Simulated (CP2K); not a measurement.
# CrO3 (chromic anhydride): revPBE-D3(BJ)/TZV2P-MOLOPT-PBE-GTH (core potential), part 2 of 2

CP2K 2026.2.

### Step 3. The distorted shape at the same level

calc.inp reads:

```
&GLOBAL
  PROJECT_NAME calc
  RUN_TYPE ENERGY
  PRINT_LEVEL MEDIUM
&END GLOBAL

&FORCE_EVAL
  METHOD QS
  &DFT
    BASIS_SET_FILE_NAME BASIS_MOLOPT_UZH
    POTENTIAL_FILE_NAME POTENTIAL_UZH
    &QS
      METHOD GPW
      EPS_DEFAULT 1.0E-10
    &END QS
    &MGRID
      CUTOFF 400
      REL_CUTOFF 50
      NGRIDS 4
    &END MGRID
    &POISSON
      PERIODIC NONE
      POISSON_SOLVER MULTIPOLE
    &END POISSON
    &SCF
      SCF_GUESS ATOMIC
      EPS_SCF 1.0E-06
      MAX_SCF 30
      &OT
        MINIMIZER CG
        PRECONDITIONER FULL_SINGLE_INVERSE
      &END OT
      &OUTER_SCF
        EPS_SCF 1.0E-06
        MAX_SCF 5
      &END OUTER_SCF
    &END SCF
    &XC
      &XC_FUNCTIONAL
        &PBE
          PARAMETRIZATION REVPBE
        &END PBE
      &END XC_FUNCTIONAL
      &VDW_POTENTIAL
        POTENTIAL_TYPE PAIR_POTENTIAL
        &PAIR_POTENTIAL
          TYPE DFTD3(BJ)
          PARAMETER_FILE_NAME dftd3.dat
          REFERENCE_FUNCTIONAL revPBE
          R_CUTOFF 15
        &END PAIR_POTENTIAL
      &END VDW_POTENTIAL
    &END XC
    &PRINT
      &MOMENTS
        PERIODIC F
        REFERENCE COM
        MAX_MOMENT 1
      &END MOMENTS
      &MO_CUBES
        NLUMO 3
        NHOMO -1
        WRITE_CUBE F
      &END MO_CUBES
      &HIRSHFELD OFF
      &END HIRSHFELD
    &END PRINT
  &END DFT
  &SUBSYS
    &CELL
      ABC 9.8 8.6 9.1
      PERIODIC NONE
    &END CELL
    &COORD
      SCALED T
      O    0.35956158   0.40452826   0.61318995
      Cr   0.50031189   0.50870547   0.53362214
      O    0.64043842   0.42210081   0.53787379
      O    0.46798434   0.59547174   0.38681005
    &END COORD
    &KIND O
      BASIS_SET TZV2P-MOLOPT-PBE-GTH-q6
      POTENTIAL GTH-PBE-q6
    &END KIND
    &KIND Cr
      BASIS_SET TZV2P-MOLOPT-PBE-GTH-q14
      POTENTIAL GTH-PBE-q14
    &END KIND
  &END SUBSYS
&END FORCE_EVAL
```

Started as:

```sh
$ OMP_NUM_THREADS=1 cp2k.psmp -i calc.inp > calc.out 2>&1
```

What it wrote:

```text
CP2K| version string:                                       CP2K version 2026.2
 CP2K| Input file name                                                  calc.inp

 GLOBAL| Basis set file name                                    BASIS_MOLOPT_UZH
 GLOBAL| Potential file name                                       POTENTIAL_UZH
 GLOBAL| Coordinate file name                                      __STD_INPUT__
 GLOBAL| Method name                                                        CP2K
 GLOBAL| Project name                                                       calc
 GLOBAL| Run type                                                         ENERGY
 GLOBAL| FFT library                                                       FFTW3
 GLOBAL| Diagonalization library                                       ScaLAPACK
 GLOBAL| Global print level                                               MEDIUM
 GLOBAL| Total number of message passing processes                             1
 GLOBAL| Number of threads for this process                                    1
 GLOBAL| CPU model name                                                  UNKNOWN

 CELL| Volume [angstrom^3]:                                           766.948000
 CELL| Vector a [angstrom]:       9.800     0.000     0.000   |a| =     9.800000
 CELL| Vector b [angstrom]:       0.000     8.600     0.000   |b| =     8.600000
 CELL| Vector c [angstrom]:       0.000     0.000     9.100   |c| =     9.100000
 CELL| Angle (b,c), alpha [degree]:                                    90.000000
 CELL| Angle (a,c), beta  [degree]:                                    90.000000
 CELL| Angle (a,b), gamma [degree]:                                    90.000000
 CELL| Numerically orthorhombic:                                             YES
 CELL| Periodicity                                                          NONE

 GENERATE|  Preliminary Number of Bonds generated:                             0
 GENERATE|  Achieved consistency in connectivity generation.

 PW_GRID| Information for grid number                                          1
 PW_GRID| Cutoff [a.u.]                                                     33.2
 PW_GRID| spherical cutoff:                                                   NO
 PW_GRID|   Bounds   1              0      49                Points:          50
 PW_GRID|   Bounds   2              0      49                Points:          50
 PW_GRID|   Bounds   3              0      49                Points:          50
 PW_GRID| Volume element (a.u.^3)  0.4140E-01     Volume (a.u.^3)      5175.6217
 PW_GRID| Grid span                                                    HALFSPACE

 DFT| Spin restricted Kohn-Sham (RKS) calculation                            RKS
 DFT| Multiplicity                                                             1
 DFT| Number of spin states                                                    1
 DFT| Charge                                                                   0
 DFT| Self-interaction correction (SIC)                                       NO
 DFT| Cutoffs: density                                              1.000000E-10
 DFT|          gradient                                             1.000000E-10
 DFT|          tau                                                  1.000000E-10
 DFT|          cutoff_smoothing_range                               0.000000E+00
 DFT| XC density smoothing                                                  NONE
 DFT| XC derivatives                                                          PW

 FUNCTIONAL| PBE:

 vdW POTENTIAL|                                                   Pair Potential
 vdW POTENTIAL|          DFT-D3 (Version 3.1)
 vdW POTENTIAL|          Potential Form: S. Grimme et al, JCP 132: 154104 (2010)
 vdW POTENTIAL|          BJ Damping: S. Grimme et al, JCC 32: 1456 (2011)
 vdW POTENTIAL|          Cutoff Radius [Bohr]:                             28.35
 vdW POTENTIAL|          s6 Scaling Factor:                               1.0000
 vdW POTENTIAL|          a1 Damping Factor:                               0.5238
 vdW POTENTIAL|          s8 Scaling Factor:                               2.3550
 vdW POTENTIAL|          a2 Damping Factor:                               3.5016
 vdW POTENTIAL|          Cutoff for CN calculation:                   0.1000E-05

 QS| Method:                                                                 GPW
 QS| Density plane wave grid type                        NON-SPHERICAL FULLSPACE
 QS| Number of grid levels:                                                    4
 QS| Density cutoff [a.u.]:                                                200.0
 QS| Multi grid cutoff [a.u.]: 1) grid level                               200.0
 QS|                           2) grid level                                66.7
 QS|                           3) grid level                                22.2
 QS|                           4) grid level                                 7.4
 QS| Grid level progression factor:                                          3.0
 QS| Relative density cutoff [a.u.]:                                        25.0
 QS| Interaction thresholds: eps_pgf_orb:                                1.0E-05
 QS|                         eps_filter_matrix:                          0.0E+00
 QS|                         eps_core_charge:                            1.0E-12
 QS|                         eps_rho_gspace:                             1.0E-10
 QS|                         eps_rho_rspace:                             1.0E-10
 QS|                         eps_gvg_rspace:                             1.0E-05
 QS|                         eps_ppl:                                    1.0E-02
[... 133 lines left out ...]
  Decoupling Energy:                                               0.0023974016
[... 7 lines left out ...]
  Decoupling Energy:                                               0.0013688093
[... 7 lines left out ...]
  Decoupling Energy:                                               0.0007038164
[... 7 lines left out ...]
  Decoupling Energy:                                               0.0005746339
[... 7 lines left out ...]
  Decoupling Energy:                                               0.0004972069
[... 7 lines left out ...]
  Decoupling Energy:                                               0.0004503150
[... 7 lines left out ...]
  Decoupling Energy:                                               0.0005237084
[... 7 lines left out ...]
  Decoupling Energy:                                               0.0005621678
[... 7 lines left out ...]
  Decoupling Energy:                                               0.0005510131
[... 7 lines left out ...]
  Decoupling Energy:                                               0.0005478811
[... 7 lines left out ...]
  Decoupling Energy:                                               0.0005682630
[... 7 lines left out ...]
  Decoupling Energy:                                               0.0005662496
[... 7 lines left out ...]
  Decoupling Energy:                                               0.0005714475
[... 7 lines left out ...]
  Decoupling Energy:                                               0.0005786280
[... 7 lines left out ...]
  Decoupling Energy:                                               0.0005917478
[... 16 lines left out ...]
  Hartree energy:                                              81.84025478033359
[... 5 lines left out ...]
  outer SCF iter =    1 RMS gradient =   0.21E-02 energy =       -135.3767866324
[... 17 lines left out ...]
  Decoupling Energy:                                               0.0005922882
[... 7 lines left out ...]
  Decoupling Energy:                                               0.0005922256
[... 7 lines left out ...]
  Decoupling Energy:                                               0.0005896876
[... 7 lines left out ...]
  Decoupling Energy:                                               0.0005876625
[... 7 lines left out ...]
  Decoupling Energy:                                               0.0005892686
[... 7 lines left out ...]
  Decoupling Energy:                                               0.0005884268
[... 7 lines left out ...]
  Decoupling Energy:                                               0.0005889512
[... 7 lines left out ...]
  Decoupling Energy:                                               0.0005891889
[... 7 lines left out ...]
  Decoupling Energy:                                               0.0005890640
[... 7 lines left out ...]
  Decoupling Energy:                                               0.0005890836
[... 7 lines left out ...]
  Decoupling Energy:                                               0.0005891110
[... 7 lines left out ...]
  Decoupling Energy:                                               0.0005891045
[... 7 lines left out ...]
  Decoupling Energy:                                               0.0005890979
[... 7 lines left out ...]
  Decoupling Energy:                                               0.0005891009
[... 7 lines left out ...]
  Decoupling Energy:                                               0.0005891068
[... 14 lines left out ...]
  Dispersion energy:                                           -0.00601376427262
[... 1 line left out ...]
  Total energy:                                              -135.37823853319566

  outer SCF iter =    2 RMS gradient =   0.25E-05 energy =       -135.3782385332

  ----------------------------------- OT ---------------------------------------
  Minimizer      : CG                  : conjugate gradient
  Preconditioner : FULL_SINGLE_INVERSE : inversion of
                                         H + eS - 2*(Sc)(c^T*H*c+const)(Sc)^T
  Precond_solver : DEFAULT
  Line search    : 2PNT                : 2 energies, one gradient
  stepsize       :    0.08000000                  energy_gap     :    0.08000000
  eps_taylor     :   0.10000E-15                  max_taylor     :             4
  ----------------------------------- OT ---------------------------------------

  Step     Update method      Time    Convergence         Total energy    Change
  ------------------------------------------------------------------------------
  Decoupling Energy:                                               0.0005891071
     1 OT CG       0.80E-01    2.0     0.00000300      -135.3782385333 -9.77E-11
  Decoupling Energy:                                               0.0005890969
     - OT LS       0.13E-01    0.6                     -135.3782385301
  Decoupling Energy:                                               0.0005891055
     2 OT CG       0.13E-01    1.0     0.00000114      -135.3782385334 -1.18E-10
  Decoupling Energy:                                               0.0005891045
     - OT LS       0.30E-01    0.6                     -135.3782385334
  Decoupling Energy:                                               0.0005891032
     3 OT CG       0.30E-01    1.0     0.00000087      -135.3782385335 -4.00E-11

  *** SCF run converged in     3 steps ***

  Electronic density on regular grids:        -31.9999999987        0.0000000013
  Core density on regular grids:               31.9999999992       -0.0000000008
  Total charge density on r-space grids:        0.0000000004
  Total charge density g-space grids:           0.0000000004

  Overlap energy of the core charge distribution:               0.00000000256420
  Self energy of the core charge distribution:               -271.73348851715474
  Core Hamiltonian energy:                                     74.94737775434066
  Hartree energy:                                              81.83387446687564
  Exchange-correlation energy:                                -20.41998847580476
  Dispersion energy:                                           -0.00601376427262

  Total energy:                                              -135.37823853345159

  outer SCF iter =    3 RMS gradient =   0.87E-06 energy =       -135.3782385335
  outer SCF loop converged in   3 iterations or  123 steps

 !-----------------------------------------------------------------------------!
                     Mulliken Population Analysis

 #  Atom  Element  Kind  Atomic population                           Net charge
       1     O        1          6.463309                             -0.463309
       2     Cr       2         12.931398                              1.068602
       3     O        1          6.302683                             -0.302683
       4     O        1          6.302610                             -0.302610
 # Total charge                             32.000000                 -0.000000

 !-----------------------------------------------------------------------------!

 ELECTRIC/MAGNETIC MOMENTS
  Reference Point [Bohr]              9.16779436      7.99682737      9.00311340
  Charges
    Electronic=    -32.00000000    Core=    32.00000000    Total=    -0.00000000
  Dipoles are based on the traditional operator.
  Dipole moment [Debye]
    X=  0.1199220E+01 Y=  0.2503101E+01 Z=  0.1221301E+01  Total=      3.0323624

  Eigenvalues of the occupied subspace spin            1
 ---------------------------------------------
      -2.92566799     -1.88605396     -1.87701490     -1.86655786
      -0.88822151     -0.87200415     -0.82655722     -0.41217399
      -0.40590835     -0.39264883     -0.37380173     -0.36936755
      -0.31633766     -0.31035835     -0.29743225     -0.26461081
 Fermi Energy [eV] :   -7.200426

  Using OT eigensolver for additional unoccupied orbitals spin            1
  Lowest Eigenvalues of the unoccupied subspace spin            1
 -----------------------------------------------------
 OT| Eigensolver reached convergence in 51 iterations
      -0.23356814     -0.19392108     -0.18086826

 HOMO - LUMO gap [eV] :    0.844714

 ENERGY| Total FORCE_EVAL ( QS ) energy [hartree]           -135.378238533451594

 MEMORY| Estimated peak process memory [MiB]                                 693

 -------------------------------------------------------------------------------
 ----                             MULTIGRID INFO                            ----
 -------------------------------------------------------------------------------
 count for grid        1:          34012          cutoff [a.u.]          200.00
 count for grid        2:          11305          cutoff [a.u.]           66.67
 count for grid        3:           7427          cutoff [a.u.]           22.22
 count for grid        4:           2730          cutoff [a.u.]            7.41
 total gridlevel count  :          55474

 -------------------------------------------------------------------------------
 -                                                                             -
 -                                T I M I N G                                  -
 -                                                                             -
 -------------------------------------------------------------------------------
 SUBROUTINE                       CALLS  ASD         SELF TIME        TOTAL TIME
                                MAXIMUM       AVERAGE  MAXIMUM  AVERAGE  MAXIMUM
 CP2K                                 1  1.0    0.069    0.069   99.504   99.504
 qs_energies                          1  2.0    0.000    0.000   99.047   99.047
 scf_env_do_scf                       1  3.0    0.000    0.000   98.510   98.510
 scf_env_do_scf_inner_loop          123  4.0    0.010    0.010   95.835   95.835
 qs_ks_update_qs_env                126  5.0    0.001    0.001   82.812   82.812
 rebuild_ks_matrix                  123  6.0    0.000    0.000   82.804   82.804
 qs_ks_build_kohn_sham_matrix       123  7.0    0.013    0.013   82.803   82.803
 qs_vxc_create                      123  8.0    0.002    0.002   70.562   70.562
 xc_rho_set_and_dset_create         123 10.0    0.477    0.477   56.833   56.833
 xc_vxc_pw_create                    63  9.0    0.461    0.461   42.827   42.827
 xc_functional_eval                 123 11.0    0.001    0.001   42.444   42.444
 pbe_lda_eval                       123 12.0   42.443   42.443   42.443   42.443
 fft_wrap_pw1pw2                   1557 10.1    0.025    0.025   40.929   40.929
 fft_wrap_pw1pw2_200                996 11.7    0.192    0.192   39.608   39.608
 xc_exc_calc                         60  9.0    0.292    0.292   27.733   27.733
 -------------------------------------------------------------------------------

 -------------------------------------------------------------------------------
```

It took 100 s on 1 thread of Arm Neoverse V1, shared host; peak memory 0.68 GiB.

### Step 4. Outcome

What follows sums up all 2 parts.

At revPBE-D3(BJ)/TZV2P-MOLOPT-PBE-GTH (core potential):

| quantity | value |
| --- | --- |
| first shape: total energy | -135.39815 Eh |
| first shape: dipole moment | 2.74 D |
| first shape: HOMO energy | -7.57 eV |
| first shape: LUMO energy | -6.03 eV |
| first shape: HOMO–LUMO gap | 1.54 eV |
| first shape: dispersion energy | -16.23 kJ/mol |
| distorted shape: total energy | -135.37824 Eh |
| distorted shape: dipole moment | 3.03 D |
| distorted shape: HOMO energy | -7.20 eV |
| distorted shape: LUMO energy | -6.36 eV |
| distorted shape: HOMO–LUMO gap | 0.84 eV |
| distorted shape: dispersion energy | -15.79 kJ/mol |
| energy change with the O1–Cr2 bond stretched from 1.563 to 1.797 Å | 0.542 eV |

What this shows: With the O1–Cr2 bond stretched from 1.563 to 1.797 Å the energy rises by 0.54 eV (52.3 kJ/mol). The first shape isn't relaxed at this level, so the change isn't measured from a minimum.
